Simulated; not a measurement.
# Si3As2: from a guess to a relaxed structure, part 3 of 3

The task: take a trial cell of Si3As2 to zero force and stress.

DFT PBE, scalar-relativistic, plane waves, PAW.

### Step 5. Changed: ecutwfc 350 eV

input.yaml

```yaml
crystal:
  lattice:
    - [4.8014883861, 0.0, 0.0]
    - [0.0, 4.8014883861, 0.0]
    - [0.0, 0.0, 4.8014883861]
  atoms:
    - { symbol: Si, position: [0.0, 0.5, 0.5] }
    - { symbol: Si, position: [0.5, 0.0, 0.5] }
    - { symbol: Si, position: [0.5, 0.5, 0.0] }
    - { symbol: As, position: [0.0, 0.0, 0.0] }
    - { symbol: As, position: [0.5, 0.5, 0.5] }
basis:
  ecutwfc: "350 eV"
kpoints:
  mp_grid: { grid: [8, 8, 8] }
hamiltonian:
  xc: pbe
scf:
  occupations: { method: gaussian, width: 0.1 }
output:
  forces: true
  eigenvalues: true
  stress: true
```

Command:

```bash
> dft run input.yaml --threads 1 --pin off --max-ram 2560MiB --backend cpu --events-out ev --progress --plain --runs-dir out
```

Output, cut to the lines that bear on the results:

```text
Warning: basis.ecutwfc = 350 eV is below the records' recommended 420 eV, and the density's cutoff is lower with it unless basis.ecutrho_ratio is high enough to keep the records' density cutoff: compare with a run at a higher cutoff
Warning: RAYON_NUM_THREADS=1 ignored (pool sized by the plan → 1); use --threads N
[...]
Pseudopotentials: kind: paw
Pseudopotential: Si, paw, valence charge 4, recommended cutoff 420 eV (normal), Si.paw
Pseudopotential: As, paw, valence charge 15, recommended cutoff 420 eV (normal), As.paw
Functional definition: PBE
[...]
Fermi energy:    7.372742 eV
[...]
--- Forces (eV/Å), atoms counted from 1 ---
  atom   1  Si     0.00000000     0.00000000     0.00000000
  atom   2  Si    -0.00000000    -0.00000000     0.00000000
  atom   3  Si    -0.00000000     0.00000000    -0.00000000
  atom   4  As    -0.00000000    -0.00000000     0.00000000
  atom   5  As     0.00000000    -0.00000000     0.00000000
[...]
--- Stress (GPa, compression-positive) ---
        0.004891       0.000000       0.000000
       -0.000000       0.004891       0.000000
        0.000000       0.000000       0.004891
  P = ⅓ Tr σ = 0.0049 GPa (0.049 kbar)
--- Band table (eV; the first three rows and the last of 35) ---
[... band rows left out ...]
[...]
```

Run time: 6 s. Hardware: 1 thread of Intel Xeon at 2.70GHz, shared host; peak memory 0.37 GiB.

```tsv
run	ending	energy change	pressure (GPa)	gap (eV)	force (eV/Å)	cycles	time
step 4	converged	0	0.0	0.00	0.00	-	59 s
variant	converged	+3.4 meV/atom	0.0	0.00	0.00	8	6 s
```

Changing the cutoff moves the energy by +3.4 meV/atom. The lower cutoff gives the higher energy: the smaller basis describes the state less well. The log warns that the cutoff is under what these potentials recommend, so the shift is basis error. The variant is not converged in its settings.

### Step 6. Results

The summary covers parts 1 to 3. Changes of volume or cell count from the first structure of part 1.

```
                              quantity                                                                      value
symmetry at the end (tolerance 0.05 Å)                                                space group Pm-3m (No. 221)
                     conventional cell  a = 4.801 Å, b = 4.801 Å, c = 4.801 Å, α = 90.00°, β = 90.00°, γ = 90.00°
                                volume                                                              22.14 Å³/atom
              energy over the elements                                                              +1.08 eV/atom
                       gap on the mesh                                                               none (metal)
```

In words: The space group Pm-3m (No. 221) is kept, and the volume per atom grows by 5.3 % from the first guess. With a positive formation energy it can't be a ground state. No finished test with a distortion of lower symmetry is shown, so the end may be a saddle point.
